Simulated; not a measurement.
# ZrS3: the cost of one run

Computed with an electronic-structure code (DFT r2SCAN, scalar-relativistic, plane waves, PAW, unless a step's input says otherwise).

**1. The starting structure**

Symmetry: R-3c, No. 167, trigonal system. Conventional cell: a = 6.280 Å, b = 6.280 Å, c = 15.854 Å, α = 90.00°, β = 90.00°, γ = 120.00°. Zr (site symmetry -3) has 6 S at 2.29 Å as nearest neighbours. S (site symmetry 2) is surrounded by 2 Zr at 2.29 Å.

Coordinates:

```cif
data_structure
_symmetry_space_group_name_H-M 'R-3c:H'
_symmetry_Int_Tables_number 167
_cell_length_a 6.2804
_cell_length_b 6.2804
_cell_length_c 15.8538
_cell_angle_alpha 90.000
_cell_angle_beta 90.000
_cell_angle_gamma 120.000
_cell_volume 541.55
loop_
_atom_site_label
_atom_site_type_symbol
_atom_site_symmetry_multiplicity
_atom_site_Wyckoff_symbol
_atom_site_fract_x
_atom_site_fract_y
_atom_site_fract_z
_atom_site_occupancy
Zr1 Zr 6 b 0.33333 0.66667 0.16667 1
S1 S 18 e 0.09417 0.33333 0.08333 1
```

This is candidate A: AlF3 type (R-3c, No. 167).

(A quick probe on a coarse mesh, which set the mesh and smearing, is not shown.)

**3. Rough relaxation on the coarse mesh (candidate A)**

The input, input.yaml:

```yaml
crystal:
  lattice:
    - [3.1402015945, 1.8129962358, 5.2845944884]
    - [-3.1402015945, 1.8129962358, 5.2845944884]
    - [0.0, -3.6259924718, 5.2845944884]
  atoms:
    - { symbol: Zr, position: [0.5, 0.5, 0.5] }
    - { symbol: Zr, position: [0.0, 0.0, 0.0] }
    - { symbol: S, position: [0.1775, 0.3225, 0.75] }
    - { symbol: S, position: [0.75, 0.1775, 0.3225] }
    - { symbol: S, position: [0.3225, 0.75, 0.1775] }
    - { symbol: S, position: [0.8225, 0.6775, 0.25] }
    - { symbol: S, position: [0.25, 0.8225, 0.6775] }
    - { symbol: S, position: [0.6775, 0.25, 0.8225] }
basis:
  ecutwfc: 500
kpoints:
  mp_grid: { grid: [3, 3, 3] }
hamiltonian:
  xc: r2scan
scf:
  occupations: { method: gaussian, width: 0.1 }
  lower_state_search: "off"
output:
  forces: true
  stress: true
  eigenvalues: true
relax:
  adjacent_minimum: "off"
  f_tol: 0.04
  max_steps: 70
  cell: { stress_tol: 0.4 }
```

The run is started by

```bash
$ dft run input.yaml --threads 1 --pin off --max-ram 3072MiB --backend cpu --events-out ev --progress --plain --runs-dir out
```

**Question.** How long does this run take on 1 thread of Arm Neoverse V1, shared host, and how much memory does it need?

About 2.8 min, with a peak of 1.4 GiB.
